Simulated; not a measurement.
# AgPdCl3: a trial structure relaxed, part 2 of 3

Aim: relax AgPdCl3 from this start, tetragonal perovskite type (P4mm, No. 99), and see where it ends.

DFT PBE, scalar-relativistic, plane waves, PAW.

## (3) A loose first relaxation (candidate A)

Input file input.yaml:

```yaml
crystal:
  lattice:
    - [4.5571480277, 0.0, 0.0]
    - [0.0, 4.5571480277, 0.0]
    - [0.0, 0.0, 4.6142551458]
  atoms:
    - { symbol: Ag, position: [0.0, 0.0, 0.0] }
    - { symbol: Pd, position: [0.5, 0.5, 0.515] }
    - { symbol: Cl, position: [0.5, 0.5, 0.975] }
    - { symbol: Cl, position: [0.0, 0.5, 0.485] }
    - { symbol: Cl, position: [0.5, 0.0, 0.485] }
basis:
  ecutwfc: 420
kpoints:
  mp_grid: { grid: [4, 4, 4] }
hamiltonian:
  xc: pbe
scf:
  occupations: { method: gaussian, width: 0.1 }
  lower_state_search: "off"
output:
  forces: true
  stress: true
  eigenvalues: true
relax:
  adjacent_minimum: "off"
  f_tol: 0.04
  max_steps: 70
  cell: { stress_tol: 0.4 }
```

Launch:

```
$ dft run input.yaml --threads 1 --pin off --max-ram 2560MiB --backend cpu --events-out ev --progress --plain --runs-dir out
```

The log of the run:

```text
Warning: RAYON_NUM_THREADS=1 ignored (pool sized by the plan → 1); use --threads N
Engine: dft, aarch64-unknown-linux-gnu
Pseudopotentials: kind: paw
Pseudopotential: Ag, paw, valence charge 19, recommended cutoff 420 eV (normal), Ag.paw
Pseudopotential: Pd, paw, valence charge 18, recommended cutoff 420 eV (normal), Pd.paw
Pseudopotential: Cl, paw, valence charge 7, recommended cutoff 420 eV (normal), Cl.paw
Functional definition: PBE
  parameter kappa = 0.804
  parameter beta = 0.06672455060314922
  exchange = pbe_x(kappa = kappa, mu = beta*pi^2/3)
  correlation = pbe_c(beta = beta)
Crystal: 5 atoms, lattice volume = 95.827 Å³
Basis set: ecut = 420 eV, 1871 PW (Γ), exchange–correlation on 64×64×64 points (8 copies of the dense FFT grid, shifted against one another)
Bands: 35, of which v1, the nominal top of the filled ones, is band 29 counted from 1 (28 counted from 0)
Symmetry: 8 space group operations
Space group: P4mm (ITA 99), of the structure as read, at distance tolerance 4.6e-5 Å
k-points: 18 of 64 (time reversal used)
Non-local potential: Ag, projectors of the file, l = 0: 3, l = 1: 2, l = 2: 2, l = 3: 1
Non-local potential: Pd, projectors of the file, l = 0: 2, l = 1: 2, l = 2: 2, l = 3: 1
Non-local potential: Cl, projectors of the file, l = 0: 2, l = 1: 2, l = 2: 2
PAW form: soft (Blöchl's): semilocal exchange-correlation on the pseudo side does not see the compensation charge
PAW one-centre angular grid: Ag, 590 points (default); XC on 64 Gauss nodes
PAW one-centre angular grid: Pd, 590 points (default); XC on 64 Gauss nodes
PAW one-centre angular grid: Cl, 110 points (default); XC on 64 Gauss nodes
Initial density: superposition of atomic densities (neutral atoms: chi_scale 0, normalization atom), corrected by the library's trained network
Initial wavefunctions: pseudopotential atomic-orbital guess
Functional: x = pbe(κ = 0.804, μ = 0.2195149727645171), c = pbe(β = 0.06672455060314922)
SCF iter   1: F=—  HF=-17801.879179 eV  |F-HF|=—  |Δ(HF+E_count)|=         —  Δρ=3.14e-3  dr2=6.74e-3  ethr=1.77e-3  ⟨swp⟩=6.5  Hψ=2673  notcnv=0
preconditioner: auto → LDOS  [metal: Δε(μ)=0.049 eV  Ē_g=10.261 eV  σ=0.100 eV  W_gap=0.27  n_scr=26 (ndim 8)  ℏωp=24.6 eV  f_vac=0.013  D(μ)=5.54/eV (n_scr^D=56)  β→1.0]
SCF iter   2: F=—  HF=-17801.879303 eV  |F-HF|=—  |Δ(HF+E_count)|=   1.24e-4  Δρ=3.34e-3  dr2=6.21e-3  ethr=1.16e-5  ⟨swp⟩=2.0  Hψ=1301  notcnv=0
SCF iter   3: F=—  HF=-17801.877593 eV  |F-HF|=—  |Δ(HF+E_count)|=   1.71e-3  Δρ=8.17e-4  dr2=7.92e-4  ethr=1.07e-5  ⟨swp⟩=2.0  Hψ=1108  notcnv=0
SCF iter   4: F=—  HF=-17801.877542 eV  |F-HF|=—  |Δ(HF+E_count)|=   5.07e-5  Δρ=5.57e-4  dr2=4.04e-4  ethr=1.37e-6  ⟨swp⟩=2.0  Hψ=704  notcnv=0
SCF iter   5: F=—  HF=-17801.877505 eV  |F-HF|=—  |Δ(HF+E_count)|=   3.72e-5  Δρ=4.46e-4  dr2=2.08e-4  ethr=6.96e-7  ⟨swp⟩=1.0  Hψ=611  notcnv=0
SCF iter   6: F=—  HF=-17801.877471 eV  |F-HF|=—  |Δ(HF+E_count)|=   3.35e-5  Δρ=1.97e-4  dr2=4.07e-5  ethr=3.58e-7  ⟨swp⟩=2.6  Hψ=931  notcnv=0
SCF iter   7: F=—  HF=-17801.877497 eV  |F-HF|=—  |Δ(HF+E_count)|=   2.59e-5  Δρ=3.98e-5  dr2=2.43e-6  ethr=7.01e-8  ⟨swp⟩=2.0  Hψ=938  notcnv=0
SCF iter   8: F=—  HF=-17801.877497 eV  |F-HF|=—  |Δ(HF+E_count)|=   1.18e-7  Δρ=2.39e-5  dr2=1.00e-6  ethr=4.18e-9  ⟨swp⟩=2.5  Hψ=936  notcnv=0
SCF iter   9: F=—  HF=-17801.877497 eV  |F-HF|=—  |Δ(HF+E_count)|=   1.39e-7  Δρ=1.49e-5  dr2=2.82e-7  ethr=1.73e-9  ⟨swp⟩=2.1  Hψ=925  notcnv=0
SCF iter  10: F=-17801.877497 eV  HF=-17801.877497 eV  |F-HF|=1.85e-8  |Δ(HF+E_count)|=   7.60e-8  Δρ=4.96e-6  dr2=2.99e-8  ethr=1.72e-10  ⟨swp⟩=7.9  Hψ=2586  notcnv=0
SCF 1 converged in 10 iterations: F = -17801.877497 eV  dr2 = 2.99e-8
relax step   1: F+E_penalty+E_count = -17801.87749697 eV  Δ(F+E_penalty+E_count) = +0.000e0 eV  max|allowed force component| = 3.775e0 eV/Å  Δτ_max = 0.0000 Å  P = +16.862 GPa  Ω = 95.827 Å³  (10 SCF iters, dr2 threshold 1.00e-7 eV, accepted)
Crystal: 5 atoms, lattice volume = 109.732 Å³
Basis set: ecut = 420 eV, 2113 PW (Γ), exchange–correlation on 64×64×64 points (8 copies of the dense FFT grid, shifted against one another)
Initial density: handed on by an earlier stage of this run
Initial wavefunctions: those handed on with the density
iter 1 solved again at ethr=4.01e-4 eV; its pass at ethr=3.10e-3 eV (dr2=2.32e-1 eV) is discarded
SCF iter   1: F=—  HF=-17802.972313 eV  |F-HF|=—  |Δ(HF+E_count)|=         —  Δρ=1.10e-2  dr2=2.34e-1  ethr=4.01e-4  ⟨swp⟩=1.0  Hψ=3433  notcnv=0
preconditioner: auto → LDOS  [metal: Δε(μ)=0.043 eV  Ē_g=9.623 eV  σ=0.100 eV  W_gap=0.23  n_scr=26 (ndim 8)  ℏωp=23.0 eV  f_vac=0.033  D(μ)=5.32/eV (n_scr^D=56)  β→1.0]
SCF iter   2: F=—  HF=-17802.962886 eV  |F-HF|=—  |Δ(HF+E_count)|=   9.43e-3  Δρ=1.32e-2  dr2=2.22e-1  ethr=4.01e-4  ⟨swp⟩=3.3  Hψ=1275  notcnv=0
SCF iter   3: F=—  HF=-17802.913971 eV  |F-HF|=—  |Δ(HF+E_count)|=   4.89e-2  Δρ=7.00e-3  dr2=7.43e-2  ethr=3.84e-4  ⟨swp⟩=2.4  Hψ=1131  notcnv=0  defer=10
SCF iter   4: F=—  HF=-17802.906931 eV  |F-HF|=—  |Δ(HF+E_count)|=   7.04e-3  Δρ=5.44e-3  dr2=4.31e-2  ethr=1.28e-4  ⟨swp⟩=1.0  Hψ=640  notcnv=0  defer=10
SCF iter   5: F=—  HF=-17802.900789 eV  |F-HF|=—  |Δ(HF+E_count)|=   6.14e-3  Δρ=3.44e-3  dr2=8.79e-3  ethr=7.44e-5  ⟨swp⟩=2.0  Hψ=869  notcnv=0  defer=10
SCF iter   6: F=—  HF=-17802.899185 eV  |F-HF|=—  |Δ(HF+E_count)|=   1.60e-3  Δρ=8.07e-4  dr2=3.19e-4  ethr=1.51e-5  ⟨swp⟩=2.4  Hψ=1004  notcnv=0  defer=11
SCF iter   7: F=—  HF=-17802.899180 eV  |F-HF|=—  |Δ(HF+E_count)|=   5.20e-6  Δρ=2.25e-4  dr2=8.94e-5  ethr=5.50e-7  ⟨swp⟩=2.4  Hψ=1156  notcnv=0  defer=16
SCF iter   8: F=—  HF=-17802.899172 eV  |F-HF|=—  |Δ(HF+E_count)|=   8.02e-6  Δρ=1.19e-4  dr2=2.99e-5  ethr=1.54e-7  ⟨swp⟩=1.1  Hψ=613  notcnv=0  defer=16
SCF iter   9: F=—  HF=-17802.899166 eV  |F-HF|=—  |Δ(HF+E_count)|=   5.64e-6  Δρ=5.07e-5  dr2=5.00e-6  ethr=5.15e-8  ⟨swp⟩=1.7  Hψ=688  notcnv=0  defer=16
SCF iter  10: F=-17802.899165 eV  HF=-17802.899165 eV  |F-HF|=2.46e-7  |Δ(HF+E_count)|=   9.74e-7  Δρ=1.46e-5  dr2=3.67e-7  ethr=8.62e-10  ⟨swp⟩=7.7  Hψ=2834  notcnv=0
SCF 2 converged in 10 iterations: F = -17802.899165 eV  dr2 = 3.67e-7
relax step   2: F+E_penalty+E_count = -17802.89916510 eV  Δ(F+E_penalty+E_count) = -1.022e0 eV  max|allowed force component| = 8.841e-1 eV/Å  Δτ_max = 0.0621 Å  P = +3.657 GPa  Ω = 109.732 Å³  energy of the carried Pulay correction = -2.794e-3 eV  (10 SCF iters, dr2 threshold 5.00e-7 eV, accepted)
Crystal: 5 atoms, lattice volume = 114.466 Å³
Basis set: ecut = 420 eV, 2229 PW (Γ), exchange–correlation on 64×64×64 points (8 copies of the dense FFT grid, shifted against one another)
iter 1 solved again at ethr=5.61e-5 eV; its pass at ethr=3.10e-3 eV (dr2=3.25e-2 eV) is discarded
SCF iter   1: F=—  HF=-17803.010906 eV  |F-HF|=—  |Δ(HF+E_count)|=         —  Δρ=6.41e-3  dr2=3.33e-2  ethr=5.61e-5  ⟨swp⟩=1.0  Hψ=2971  notcnv=0
preconditioner: auto → LDOS  [metal: Δε(μ)=0.015 eV  Ē_g=9.356 eV  σ=0.100 eV  W_gap=0.08  n_scr=26 (ndim 8)  ℏωp=22.5 eV  f_vac=0.040  D(μ)=5.91/eV (n_scr^D=56)  β→1.0]
SCF iter   2: F=—  HF=-17803.011260 eV  |F-HF|=—  |Δ(HF+E_count)|=   3.54e-4  Δρ=4.64e-3  dr2=3.14e-2  ethr=5.61e-5  ⟨swp⟩=2.0  Hψ=1214  notcnv=0
SCF iter   3: F=—  HF=-17803.001579 eV  |F-HF|=—  |Δ(HF+E_count)|=   9.68e-3  Δρ=1.81e-3  dr2=4.43e-3  ethr=5.41e-5  ⟨swp⟩=2.0  Hψ=1301  notcnv=0  defer=9
SCF iter   4: F=—  HF=-17803.001201 eV  |F-HF|=—  |Δ(HF+E_count)|=   3.78e-4  Δρ=1.37e-3  dr2=2.78e-3  ethr=7.63e-6  ⟨swp⟩=2.0  Hψ=737  notcnv=0  defer=9
SCF iter   5: F=—  HF=-17803.000947 eV  |F-HF|=—  |Δ(HF+E_count)|=   2.54e-4  Δρ=1.02e-3  dr2=1.66e-3  ethr=4.79e-6  ⟨swp⟩=1.8  Hψ=644  notcnv=0  defer=9
SCF iter   6: F=—  HF=-17803.000720 eV  |F-HF|=—  |Δ(HF+E_count)|=   2.27e-4  Δρ=4.94e-4  dr2=3.80e-4  ethr=2.86e-6  ⟨swp⟩=2.1  Hψ=884  notcnv=0  defer=9
SCF iter   7: F=—  HF=-17803.000678 eV  |F-HF|=—  |Δ(HF+E_count)|=   4.18e-5  Δρ=9.72e-5  dr2=9.16e-6  ethr=6.55e-7  ⟨swp⟩=2.0  Hψ=938  notcnv=0  defer=9
SCF iter   8: F=-17803.000678 eV  HF=-17803.000678 eV  |F-HF|=4.34e-8  |Δ(HF+E_count)|=   2.43e-7  Δρ=1.77e-5  dr2=2.45e-7  ethr=8.62e-10  ⟨swp⟩=6.9  Hψ=3025  notcnv=0
SCF 3 converged in 8 iterations: F = -17803.000678 eV  dr2 = 2.45e-7
relax step   3: F+E_penalty+E_count = -17803.00067819 eV  Δ(F+E_penalty+E_count) = -1.015e-1 eV  max|allowed force component| = 4.262e-1 eV/Å  Δτ_max = 0.0523 Å  P = +1.065 GPa  Ω = 114.466 Å³  energy of the carried Pulay correction = -3.661e-3 eV  (8 SCF iters, dr2 threshold 5.00e-7 eV, accepted)
[... from here on, the SCF cycles and remarks between the steps are left out ...]
relax step   4: F+E_penalty+E_count = -17803.10080555 eV  Δ(F+E_penalty+E_count) = -1.001e-1 eV  max|allowed force component| = 4.042e-1 eV/Å  Δτ_max = 0.1983 Å  P = -0.390 GPa  Ω = 118.213 Å³  energy of the carried Pulay correction = -4.321e-3 eV  (9 SCF iters, dr2 threshold 5.00e-7 eV, accepted)
relax step   5: F+E_penalty+E_count = -17803.21746880 eV  Δ(F+E_penalty+E_count) = -1.167e-1 eV  max|allowed force component| = 4.397e-1 eV/Å  Δτ_max = 0.1950 Å  P = -0.324 GPa  Ω = 119.227 Å³  energy of the carried Pulay correction = -4.496e-3 eV  (10 SCF iters, dr2 threshold 5.00e-7 eV, accepted)
relax step   6: F+E_penalty+E_count = -17803.31987425 eV  Δ(F+E_penalty+E_count) = -1.024e-1 eV  max|allowed force component| = 3.095e-1 eV/Å  Δτ_max = 0.1950 Å  P = -0.019 GPa  Ω = 120.339 Å³  energy of the carried Pulay correction = -4.685e-3 eV  (9 SCF iters, dr2 threshold 5.00e-7 eV, accepted)
relax step   7: F+E_penalty+E_count = -17803.38010076 eV  Δ(F+E_penalty+E_count) = -6.023e-2 eV  max|allowed force component| = 1.970e-1 eV/Å  Δτ_max = 0.1954 Å  P = +0.420 GPa  Ω = 121.669 Å³  energy of the carried Pulay correction = -4.910e-3 eV  (10 SCF iters, dr2 threshold 5.00e-7 eV, accepted)
relax step   8: F+E_penalty+E_count = -17803.42936380 eV  Δ(F+E_penalty+E_count) = -4.926e-2 eV  max|allowed force component| = 1.031e-1 eV/Å  Δτ_max = 0.2000 Å  P = +0.071 GPa  Ω = 124.028 Å³  energy of the carried Pulay correction = -5.301e-3 eV  (8 SCF iters, dr2 threshold 5.00e-7 eV, accepted)
relax step   9: F+E_penalty+E_count = -17803.42958278 eV  Δ(F+E_penalty+E_count) = -2.190e-4 eV  max|allowed force component| = 6.780e-2 eV/Å  Δτ_max = 0.1762 Å  P = -0.145 GPa  Ω = 125.793 Å³  energy of the carried Pulay correction = -5.589e-3 eV  (7 SCF iters, dr2 threshold 5.00e-7 eV, accepted)
relax step  10: F+E_penalty+E_count = -17803.43957861 eV  Δ(F+E_penalty+E_count) = -9.996e-3 eV  max|allowed force component| = 7.713e-3 eV/Å  Δτ_max = 0.0048 Å  P = +0.215 GPa  Ω = 125.229 Å³  energy of the carried Pulay correction = -5.497e-3 eV  (5 SCF iters, dr2 threshold 5.00e-7 eV, accepted)
relax step  11: F+E_penalty+E_count = -17803.46139111 eV  Δ(F+E_penalty+E_count) = -2.181e-2 eV  max|allowed force component| = 8.279e-3 eV/Å  Δτ_max = 0.0000 Å  P = +0.602 GPa  Ω = 125.229 Å³  stress off target by 7.46e-1 GPa  SCF on the basis re-selected at this cell (its energy is not comparable with the rows above)  (7 SCF iters)
relax step  12: F+E_penalty+E_count = -17803.46827275 eV  Δ(F+E_penalty+E_count) = -6.882e-3 eV  max|allowed force component| = 4.209e-2 eV/Å  Δτ_max = 0.0820 Å  P = -0.005 GPa  Ω = 127.608 Å³  energy of the carried Pulay correction = -3.741e-4 eV  (7 SCF iters, dr2 threshold 5.00e-7 eV, accepted)
relax step  13: F+E_penalty+E_count = -17803.47873069 eV  Δ(F+E_penalty+E_count) = -1.046e-2 eV  max|allowed force component| = 8.541e-2 eV/Å  Δτ_max = 0.1964 Å  P = -0.550 GPa  Ω = 130.458 Å³  energy of the carried Pulay correction = -8.688e-4 eV  (9 SCF iters, dr2 threshold 1.11e-7 eV, accepted)
relax step  14: F+E_penalty+E_count = -17803.49278121 eV  Δ(F+E_penalty+E_count) = -1.405e-2 eV  max|allowed force component| = 3.187e-2 eV/Å  Δτ_max = 0.2000 Å  P = -0.460 GPa  Ω = 130.830 Å³  energy of the carried Pulay correction = -9.377e-4 eV  (8 SCF iters, dr2 threshold 5.00e-7 eV, accepted)
relax step  15: F+E_penalty+E_count = -17803.49734220 eV  Δ(F+E_penalty+E_count) = -4.561e-3 eV  max|allowed force component| = 9.590e-3 eV/Å  Δτ_max = 0.0653 Å  P = -0.003 GPa  Ω = 129.580 Å³  energy of the carried Pulay correction = -7.044e-4 eV  (7 SCF iters, dr2 threshold 5.00e-7 eV, accepted)
relax step  16: F+E_penalty+E_count = -17803.49700856 eV  Δ(F+E_penalty+E_count) = +3.336e-4 eV  max|allowed force component| = 2.330e-2 eV/Å  Δτ_max = 0.0746 Å  P = -0.120 GPa  Ω = 129.910 Å³  energy of the carried Pulay correction = -7.649e-4 eV  (9 SCF iters, accepted)
iter 1 solved again at ethr=4.16e-8 eV; its pass at ethr=3.10e-3 eV (dr2=2.41e-5 eV) is discarded
SCF iter   1: F=—  HF=-17803.496676 eV  |F-HF|=—  |Δ(HF+E_count)|=         —  Δρ=1.31e-4  dr2=1.09e-6  ethr=4.16e-8  ⟨swp⟩=3.2  Hψ=4419  notcnv=0
preconditioner: auto → LDOS  [insulator: Δε(μ)=0.217 eV  Ē_g=9.663 eV  σ=0.100 eV  W_gap=0.55  n_scr=26 (ndim 8)  ℏωp=21.1 eV  f_vac=0.215  D(μ)=2.40/eV (n_scr^D=18)  ε∞_Penn≈5.8  β→1.0]
SCF iter   2: F=—  HF=-17803.497612 eV  |F-HF|=—  |Δ(HF+E_count)|=   9.36e-4  Δρ=2.84e-5  dr2=7.16e-7  ethr=1.87e-9  ⟨swp⟩=2.0  Hψ=1157  notcnv=0
SCF iter   3: F=—  HF=-17803.497611 eV  |F-HF|=—  |Δ(HF+E_count)|=   1.14e-6  Δρ=1.25e-5  dr2=1.43e-7  ethr=1.24e-9  ⟨swp⟩=2.1  Hψ=1133  notcnv=0
SCF iter   4: F=—  HF=-17803.497612 eV  |F-HF|=—  |Δ(HF+E_count)|=   8.77e-7  Δρ=2.55e-6  dr2=4.57e-9  ethr=2.47e-10  ⟨swp⟩=2.0  Hψ=1060  notcnv=0
SCF iter   5: F=-17803.497612 eV  HF=-17803.497612 eV  |F-HF|=1.13e-10  |Δ(HF+E_count)|=   6.19e-8  Δρ=1.06e-6  dr2=1.64e-9  ethr=5.52e-12  ⟨swp⟩=5.3  Hψ=2303  notcnv=0
SCF 17 converged in 5 iterations: F = -17803.497612 eV  dr2 = 1.64e-9
relax step  17: F+E_penalty+E_count = -17803.49761167 eV  Δ(F+E_penalty+E_count) = -6.031e-4 eV  max|allowed force component| = 2.330e-2 eV/Å  Δτ_max = 0.0000 Å  P = -0.132 GPa  Ω = 129.910 Å³  stress off target by 1.96e-1 GPa  SCF on the basis re-selected at this cell (its energy is not comparable with the rows above)  (5 SCF iters)
basis re-selected at this cell: Δ(F+E_penalty+E_count) = -6.031e-4 eV, ΔP = -0.012 GPa vs the last step (what re-selecting the basis moved, of the pressure what is left beyond the Pulay correction that the steps carried, after the strain that the cell walked since its last selection, with what the two solves' SCF thresholds leave and, on support functions, any second-order correction that the steps lacked; it is no measure of the basis error at this ecutwfc). This SCF's stress stands 1.96e-1 GPa from its target on what of the cell is left free (relax.cell.stress_tol is 4.00e-1 GPa) and its largest allowed force component is 2.33e-2 eV/Å (relax.f_tol is 4.00e-2 eV/Å): within both
SCF converged after 5 iterations
Free energy (F): -17803.497612 eV
Harris-Foulkes:  -17803.497612 eV  (|F-HF|=1.13e-10)
Internal energy: -17803.485594 eV  (E = F + TS)
E sigma→0 (E₀):  -17803.491603 eV
Entropy (-TS):   -0.012017 eV (-2.403 meV/atom)
Fermi energy:    5.018609 eV
--- Per-component energies (eV) ---
  E_band       = -874.357992
  E_kinetic    = 1520.488336
  E_local      = -8058.513211  (includes V_loc(G=0)·N_el)
  E_nonlocal   = 388.728483
  E_hartree    = 3408.450990
  E_xc         = -669.826947
  E_vxc        = -805.681760  (∫ρ·V_xc dr)
  E_paw        = -9633.481775  (= ΣΔE_a)
  E_vpaw       = -736.281191  (= ΣTr[D̂ρ^β])
  E_aug_tail   = 0.000790  (compensation charges beyond the density's cutoff)
  E_ewald      = -4759.332260
  E_smearing   = -0.012017  (= −TS)
  E_closure    = -0.000000  (closes the sum)
  Σ components = -17803.497612   (vs F -17803.497612, Δ=0.00e0)
--- Forces (eV/Å), atoms counted from 1 ---
  atom   1  Ag    -0.00000000    -0.00000000    -0.01081993
  atom   2  Pd    -0.00000000    -0.00000000    -0.01529066
  atom   3  Cl     0.00000000     0.00000000     0.02329978
  atom   4  Cl     0.00000000     0.00000000     0.00140342
  atom   5  Cl    -0.00000000    -0.00000000     0.00140342
  max |Σ_I F_I| component: 3.98e-6 eV/Å
--- Stress (GPa, compression-positive) ---
       -0.196410      -0.000000      -0.000000
       -0.000000      -0.196410      -0.000000
       -0.000000      -0.000000      -0.002236
  P = ⅓ Tr σ = -0.1317 GPa (-1.317 kbar)
--- Band table (eV; the first three rows and the last of 18) ---
  k-point 0: bands = ["-85.5114", "-78.9855", "-49.0483", "-49.0483", "-49.0133", "-44.9298", "-44.6280", "-44.6280", "-10.5100", "-10.0389", "-9.3838", "0.3998", "0.3998", "0.9836", "1.6950", "1.8322", "1.8322", "2.0587", "2.0618", "2.0618", "2.1049", "2.6199", "2.8492", "2.8761", "2.8761", "3.1742", "3.2501", "3.3536", "3.3536", "3.3997", "6.3929", "8.2790", "11.7039", "13.1283", "13.3304"]
  k-point 1: bands = ["-85.5114", "-78.9855", "-49.0483", "-49.0483", "-49.0133", "-44.9300", "-44.6280", "-44.6280", "-10.4640", "-10.0347", "-9.3268", "0.0881", "0.4709", "0.4709", "1.6982", "1.8012", "1.8012", "2.0024", "2.0024", "2.0499", "2.0577", "2.2039", "2.2950", "2.2950", "2.5287", "3.2525", "3.4008", "4.0991", "4.0991", "4.2889", "6.7144", "9.5873", "10.9028", "13.9129", "14.0508"]
  k-point 2: bands = ["-85.5114", "-78.9855", "-49.0483", "-49.0483", "-49.0133", "-44.9303", "-44.6280", "-44.6280", "-10.4197", "-10.0304", "-9.2628", "-0.6065", "0.5646", "0.5646", "1.6417", "1.6417", "1.7013", "1.8662", "1.9327", "1.9327", "2.0561", "2.1423", "2.1423", "2.1984", "2.4418", "3.2550", "3.4019", "4.5405", "4.5405", "4.6666", "7.0996", "10.0850", "11.7844", "14.0697", "14.0697"]
  k-point 17: bands = ["-85.5114", "-78.9855", "-49.0484", "-49.0484", "-49.0133", "-44.9303", "-44.6281", "-44.6281", "-10.0620", "-10.0620", "-9.2482", "-1.1438", "-0.8533", "-0.3345", "-0.1319", "0.2256", "0.6580", "0.6580", "2.1708", "2.1708", "2.4574", "2.5370", "3.6457", "3.6457", "3.7387", "4.4947", "4.4947", "5.1920", "6.0676", "6.9745", "8.7014", "10.5346", "10.5346", "11.3720", "12.0028"]
--- Relaxed structure (15 steps of the walk, 15 accepted, 2 SCFs on fresh bases) ---
  F+E_penalty+E_count = -17803.49761167 eV   max|allowed force component| = 2.330e-2 eV/Å   (the final SCF, on the basis selected at the relaxed cell)
  cell:  # Å, volume = 129.9099 Å³
    - [5.1980879878160335, 4.794879210364783e-33, 9.052515186074713e-17]
    - [4.794879210364783e-33, 5.198087987816033, 2.481949351265071e-32]
    - [9.165955225917818e-17, 2.513051473438716e-32, 4.807893436606014]
  atoms:
    - { symbol: Ag, position: [7.878105836519858e-17, 1.4157682117149717e-33, 0.4004654588263755] }
    - { symbol: Pd, position: [0.5, 0.5, 0.3891363269547888] }
    - { symbol: Cl, position: [0.5, 0.5, 0.8888210813569923] }
    - { symbol: Cl, position: [-1.8533624518893847e-17, 0.5, 0.3907885664309216] }
    - { symbol: Cl, position: [0.5, 2.8526672922615105e-33, 0.3907885664309216] }
```

Run time: 2.3 min. Hardware: 1 thread of Arm Neoverse V1, shared host; peak memory 0.38 GiB.

Step by step:

```csv
step,E - E(step 1) (eV/cell),largest force component (eV/Å),pressure (GPa),volume (Å³)
1,0.0000,3.7749,16.86,95.83
2,-1.0217,0.8841,3.66,109.73
3,-1.1232,0.4262,1.06,114.47
4,-1.2233,0.4042,-0.39,118.21
5,-1.3400,0.4397,-0.32,119.23
6,-1.4424,0.3095,-0.02,120.34
7,-1.5026,0.1970,0.42,121.67
8,-1.5519,0.1031,0.07,124.03
9,-1.5521,0.0678,-0.14,125.79
10,-1.5621,0.0077,0.22,125.23
11,-1.5839,0.0083,0.60,125.23
12,-1.5908,0.0421,0.00,127.61
13,-1.6012,0.0854,-0.55,130.46
14,-1.6153,0.0319,-0.46,130.83
15,-1.6198,0.0096,0.00,129.58
16,-1.6195,0.0233,-0.12,129.91
17,-1.6201,0.0233,-0.13,129.91
```

Step 1 is the start. Steps 11, 17 each repeat the geometry before them on a plane-wave basis chosen anew, so the energy can jump there without any move.

|  | before | after | change |
| --- | --- | --- | --- |
| a (Å) | 4.557 | 5.198 | +14.1 % |
| b (Å) | 4.557 | 5.198 | +14.1 % |
| c (Å) | 4.614 | 4.808 | +4.2 % |
| volume (Å³/atom) | 19.17 | 25.98 | +35.6 % |
| shortest distance (Å) | 2.123 | 2.402 | +13.2 % |
| space group (0.01 Å) | P4mm | P4mm | same |

Forces and stress were held to the start's 8 operations: a distortion of lower symmetry was not tested.

(Continued in part 3 of 3.)
